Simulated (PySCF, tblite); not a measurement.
# C3H3BrClF2 radical: geometry, infrared bands and EPR parameters

Aim: predict the infrared bands and EPR parameters of C3H3BrClF2 radical (`F[CH][C@](Cl)(Br)CF`).

Computed with tblite 0.8.0 and PySCF 2.14.0, with density-fitted response routines of our own, on a single molecule in the gas phase. Atoms count from 0, in the outputs and in this text.

## Step 1: Starting geometry

10 atoms, charge 0, multiplicity 2; geometry from: force field or distance geometry start.

Bonds of the start (Å): F0–C1 1.37, C1–C2 1.50, C2–Cl3 1.79, C2–Br4 1.95, C2–C5 1.49, C5–F6 1.39, C1–H7 1.07, C5–H8 1.12, C5–H9 1.11.

## Step 2: Geometry optimisation with GFN2-xTB

Job settings and geometry (Å):

```
{"job": {"kind": "relax", "xc": "GFN2-xTB", "basis": "xTB"}, "charge": 0, "multiplicity": 2}
F     -1.062600    -1.750700     0.897200
C     -1.257000    -0.730500    -0.001700
C     -0.316900     0.428300     0.151100
Cl    -0.433200     0.952900     1.858200
Br    -0.998500     1.923500    -0.891000
C      1.095200     0.155600    -0.232500
F      1.611100    -0.851700     0.574600
H     -1.525800    -1.011000    -1.001300
H      1.180700    -0.167000    -1.306700
H      1.715800     1.055400    -0.070400
```

On the command line:

```sh
$ OMP_NUM_THREADS=1 python probes_run.py task.json out
```

This one command runs all jobs of the session in turn.

**Question.** This job is followed by: GFN2-xTB harmonic vibrations, gas phase; UKS B3LYP, def2-TZVP-core on Br, pcH-1 on C Cl F H, non-relativistic, mean-field spin-orbit, GIAO. Predict these results of the whole session: strongest single infrared mode (GFN2-xTB); zero-point energy (GFN2-xTB); g(iso) (B3LYP); ⟨S²⟩; largest a(iso); potential on the surface of density 0.002 e/bohr³, 1st and 99th percentile; property runs in this session.

As calculated:

```
                                                                  quantity                                            value
                                 strongest single infrared mode (GFN2-xTB)                            1624 cm⁻¹, 185 km/mol
                                              zero-point energy (GFN2-xTB)                                    33.8 kcal/mol
                                                            g(iso) (B3LYP)                                          2.81111
                                                                      ⟨S²⟩                               0.753 (exact 0.75)
                                                            largest a(iso)                           79Br on Br4, -68.5 MHz
potential on the surface of density 0.002 e/bohr³, 1st and 99th percentile                               -0.67 V and 1.90 V
                                             property runs in this session  1, of which 0 failed and 1 gave unsound results
```

In words: The optimisation took 91 steps and gained 1.003 eV; among the close pairs (by a distance rule), C2–Br4 changed most, from 1.946 to 3.335 Å. The frame itself reshapes: C2···Br4 goes from 1.95 to 3.34 Å. The lowest mode is slightly imaginary (6i cm⁻¹), a soft motion within the noise of the Hessian, so the minimum is not strictly shown. The strongest single mode, at 1624 cm⁻¹, moves mainly C1 and C2. GFN2-xTB is a fitted tight-binding method: band positions and strengths are rough. Its intensities can rank the bands wrongly. The structure rearranged or came apart on optimisation; the results belong to the end geometry, not to the formula as drawn. Most of the unpaired spin sits on Br4 (0.78 e). The isotropic g lies 808.8 ppt above the free-electron value. These values are not to be trusted: the run shows nearly degenerate orbitals, where second-order g theory doesn't apply. The hyperfine terms hold no scalar relativity, which the heavier nuclei need. Their spin-orbit part is missing too, as the state is near-degenerate. These values are for one conformer; the search (at its own cheap level) found 2 more, at 0.27, 0.68 kcal/mol, and measured spectra average over such forms.

Wall time with 10 atoms in the input: PySCF, 2.9 min, on one thread of Arm Neoverse V2. Time covers all that its run computed. The hosts were shared, so the times are rough.
